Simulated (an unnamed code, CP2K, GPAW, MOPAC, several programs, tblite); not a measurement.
Al2BiP (ordering on zincblende) from semi-empirical methods to plane-wave DFT

An ordered 8-atom cell of Al2BiP on the zincblende lattice (Pmn2_1), relaxed with r2SCAN in the unnamed code, was computed with several methods. Space group Pmn2_1 (No. 31), orthorhombic; a = 4.169 Å, b = 8.395 Å, c = 5.858 Å in the conventional setting, 25.63 Å³ an atom. Around P lie 4 Al at 2.38–2.45 Å; around Al lie 3 P at 2.39–2.45 Å and 1 Bi at 2.73 Å; around Bi lie 4 Al at 2.68–2.74 Å; around Al lie 1 P at 2.38 Å and 3 Bi at 2.68–2.74 Å. No spin polarisation. The prototype was imposed, so other structures may be more stable.

```
P Al Bi
1.0
     4.16851    0.00000    0.00000
     0.00000    8.39527    0.00000
     0.00000    0.00000    5.85799
P Al Bi
2 4 2
Direct
  0.00000 0.39390 0.00050
  0.50000 0.60610 0.50050
  0.50000 0.39847 0.22038
  0.00000 0.60153 0.72038
  0.50000 0.84542 0.28327
  0.00000 0.15458 0.78327
  0.00000 0.86447 0.99584
  0.50000 0.13553 0.49584
```

Gaps and times are for a single point on this cell; volume and bulk modulus come from each method's own relaxation or energy curve at fixed shape, which is too stiff where a cell has free coordinates or axes. Times are rough, from shared hosts (Arm Neoverse V2), and each method has its own mesh and cell size. A double dagger marks a value from a curve with shape and coordinates held. PM6 (MOPAC) and PM7 (MOPAC): levels, charges or heat of formation failed a check of plausibility, so no values are given. PM6 (MOPAC), PM7 (MOPAC), GFN1-xTB (tblite), GFN2-xTB (tblite) treat a cluster of cells at its zone centre, which samples few k points: where these miss a band edge, the gap comes out too large for that reason alone. Gaps from k meshes are read at a limited set of points (mesh, symmetry points, PBE's band edges), so each method's own least gap may be somewhat smaller. xTB and the PM methods were fitted mostly to molecules, and can miss a solid's gap by electronvolts. Minimal bases can be far off for gaps. GLLB-SC's gap includes the derivative discontinuity. d marks a direct gap, i an indirect one (no mark: not told apart), a dash a value that wasn't computed or didn't pass its checks.

```csv
method,kind,gap (eV),own volume (Å³/atom),bulk modulus (GPa),atoms computed,processor time
GFN2-xTB (tblite),tight binding,0.43,26.96‡,52‡,32,–
GFN1-xTB (tblite),tight binding,0.69,–,–,32,–
"light PBE (260 eV, its own mesh)",light plane-wave,0.07 i,–,–,8,3.1 s
PM6 (MOPAC),semi-empirical,–,–,–,32,–
PBE/SZV (CP2K),small basis,0.59 i,27.21‡,57‡,8,–
PM7 (MOPAC),semi-empirical,–,–,–,32,–
PBE/DZVP (CP2K),small basis,0.08 i,26.26‡,56‡,8,–
PBE,semilocal,0.08 i,26.21,56‡,8,25 s
r2SCAN,semilocal,0.30 i,25.63,64‡,8,51 s
GLLB-SC (GPAW),model potential,0.44,–,–,8,–
```

Against r2SCAN (0.30 eV) the nearest gap at the points sampled is that of GFN2-xTB (tblite) (+0.13 eV) and the farthest that of GFN1-xTB (tblite) (+0.39 eV). r2SCAN is only a yardstick of convenience: semilocal gaps usually lie below measured ones, which GLLB-SC and hybrids aim to mend.

Volumes against r2SCAN's: PBE +2.3 %.

Spin-orbit coupling is left out; in compounds of Pb, Bi, Tl or Hg it can lower a gap by up to about 1 eV, split its edges or invert the bands.
